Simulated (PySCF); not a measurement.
# CH5ClOSi (SMILES CO[SiH2]Cl): levels of theory compared

We compute a comparison of 3 runs (MP2/ccECP-cc-pVDZ, MP2/ccECP-aug-cc-pVDZ, MP2/ccECP-cc-pVTZ) of CH5ClOSi. 

The calculation is run with PySCF 2.14.0.

## 1. Starting point

CH5ClOSi: 9 atoms, total charge 0, spin state singlet. SMILES: `CO[SiH2]Cl`. The coordinates come from a PBE0-D4/def2-TZVP relaxation. This is one conformer, not always the lowest.

Bond lengths: C1–O2 1.412 Å, O2–Si3 1.626 Å, Si3–Cl4 2.057 Å, C1–H5 1.090 Å, C1–H6 1.094 Å, C1–H7 1.096 Å, Si3–H8 1.474 Å, Si3–H9 1.483 Å. Some angles: C1–O2–Si3 124.4°, O2–Si3–Cl4 111.0°, O2–C1–H5 108.0°, O2–C1–H6 110.9°, O2–C1–H7 111.5°, O2–Si3–H8 106.8°, O2–Si3–H9 111.2°, Cl4–Si3–H8 108.7°, Cl4–Si3–H9 106.0°, H5–C1–H6 108.9°.

## 2. The energy at MP2/ccECP-cc-pVDZ (core potential) (run 1)

The input, job.py:

```python
# CO[SiH2]Cl
from pyscf import gto, scf, mp

mol = gto.M(
    atom='''
C     -1.589260     1.865916     0.844708
O      0.790283     1.295407    -0.221476
Si     1.684124    -1.521041    -1.063160
Cl     1.810547    -3.916646     1.996118
H     -1.776154     3.916268     0.925399
H     -1.740060     1.103600     2.760134
H     -3.135245     1.102844    -0.301789
H      4.254718    -1.269329    -2.107612
H     -0.131525    -2.664703    -2.864447
''',
    basis='ccecp-cc-pvdz',
    charge=0,
    verbose=3,
    max_memory=1860,
    ecp={'C': 'ccecp', 'O': 'ccecp', 'Si': 'ccecp', 'Cl': 'ccecp', 'H': 'ccecp'},
    unit='bohr',
)

calc0 = scf.RHF(mol)
calc0.conv_tol = 1e-10
calc0.kernel()
if not calc0.converged:
    calc0 = calc0.newton().run(calc0.mo_coeff, calc0.mo_occ)

pt = mp.MP2(calc0).run()
etot = pt.e_tot
print(f'total energy: {etot:.8f} hartree')
```

Command:

```sh
$ OMP_NUM_THREADS=1 python job.py
```

The log of the run:

```text
converged SCF energy = -42.7312663456323
E(RMP2) = -43.2737577729189  E_corr = -0.542491427286645
E(SCS-RMP2) = -43.271143623079  E_corr = -0.539877277446695
total energy: -43.27375777 hartree
```

It took 8.4 s on 1 thread of Intel Xeon Platinum 8175M at 2.50GHz (Skylake/Cascade Lake), shared host; peak memory 0.17 GiB.

## 3. The energy at MP2/ccECP-aug-cc-pVDZ (core potential) (run 2)

The input, run.py:

```python
# CO[SiH2]Cl
from pyscf import gto, scf, mp

mol = gto.M(
    atom='''
C     -0.841000     0.987400     0.447000
O      0.418200     0.685500    -0.117200
Si     0.891200    -0.804900    -0.562600
Cl     0.958100    -2.072600     1.056300
H     -0.939900     2.072400     0.489700
H     -0.920800     0.584000     1.460600
H     -1.659100     0.583600    -0.159700
H      2.251500    -0.671700    -1.115300
H     -0.069600    -1.410100    -1.515800
''',
    verbose=3,
    charge=0,
    spin=0,
    ecp='ccecp',
    basis='ccecp-aug-cc-pvdz',
    max_memory=1860,
)

myscf = scf.RHF(mol)
myscf.conv_tol = 1e-10
myscf.kernel()
if not myscf.converged:
    myscf = myscf.newton().run(myscf.mo_coeff, myscf.mo_occ)

pt = mp.MP2(myscf).run()
e_final = pt.e_tot
print('Final energy', e_final)
```

Command:

```sh
$ OMP_NUM_THREADS=1 python run.py
```

The log of the run:

```text
converged SCF energy = -42.7594126598062
E(RMP2) = -43.3549974345478  E_corr = -0.595584774741628
E(SCS-RMP2) = -43.3515975048086  E_corr = -0.592184845002349
Final energy -43.354997434547826
```

Wall time 18 s (1 thread of Intel Xeon Platinum 8175M at 2.50GHz (Skylake/Cascade Lake), shared host); peak memory 0.54 GiB.

## 4. The energy at MP2/ccECP-cc-pVTZ (core potential) (run 3)

The input, job.py:

```python
from pyscf import gto, mp

mol = gto.Mole()
mol.atom = [
    ('C', (-0.841000, 0.987400, 0.447000)),
    ('O', (0.418200, 0.685500, -0.117200)),
    ('Si', (0.891200, -0.804900, -0.562600)),
    ('Cl', (0.958100, -2.072600, 1.056300)),
    ('H', (-0.939900, 2.072400, 0.489700)),
    ('H', (-0.920800, 0.584000, 1.460600)),
    ('H', (-1.659100, 0.583600, -0.159700)),
    ('H', (2.251500, -0.671700, -1.115300)),
    ('H', (-0.069600, -1.410100, -1.515800)),
]
mol.spin = 0
mol.ecp = {'C': 'ccecp', 'O': 'ccecp', 'Si': 'ccecp', 'Cl': 'ccecp', 'H': 'ccecp'}
mol.max_memory = 1860
mol.basis = 'ccecp-cc-pvtz'
mol.verbose = 3
mol.charge = 0
mol.build()

mf = mol.RHF()
mf.conv_tol = 1e-10
mf.kernel()
if not mf.converged:
    mf = mf.newton().run(mf.mo_coeff, mf.mo_occ)

pt = mp.MP2(mf).run()
energy = pt.e_tot
print('Final energy', energy)
```

Command:

```sh
$ OMP_NUM_THREADS=1 python job.py
```

The log of the run:

```text
converged SCF energy = -42.7929901939431
E(RMP2) = -43.5206701816083  E_corr = -0.727679987665234
E(SCS-RMP2) = -43.5235163321282  E_corr = -0.730526138185158
Final energy -43.52067018160832
```

Run time: 38 s. Hardware: 1 thread of Intel Xeon Platinum 8175M at 2.50GHz (Skylake/Cascade Lake), shared host; peak memory 1.6 GiB.

## 5. All runs side by side

```csv
run,level,energy (Eh),dipole moment (D) of the reference,HOMO energy (eV),LUMO energy (eV),wall time
1,MP2/ccECP-cc-pVDZ (core potential),-43.273758,1.75,-12.16,4.46,8.4 s
2,MP2/ccECP-aug-cc-pVDZ (core potential),-43.354997,1.61,-12.09,1.38,18 s
3,MP2/ccECP-cc-pVTZ (core potential),-43.520670,1.64,-12.13,3.52,38 s
```

## 6. Summary of results

| quantity | value |
| --- | --- |
| run 3: total energy | -43.52067 Eh |
| run 3: dipole moment (Hartree–Fock density) | 1.64 D |
| run 3: HOMO energy (Hartree–Fock orbitals) | -12.13 eV |
| run 3: LUMO energy (Hartree–Fock orbitals) | 3.52 eV |
| run 3: HOMO–LUMO gap (Hartree–Fock orbitals) | 15.65 eV |
| run 3: correlation energy | -727.7 mEh |

**Reading.** Over the runs the total energy spans 6.719 eV. All runs together took 64 s, the longest 38 s.
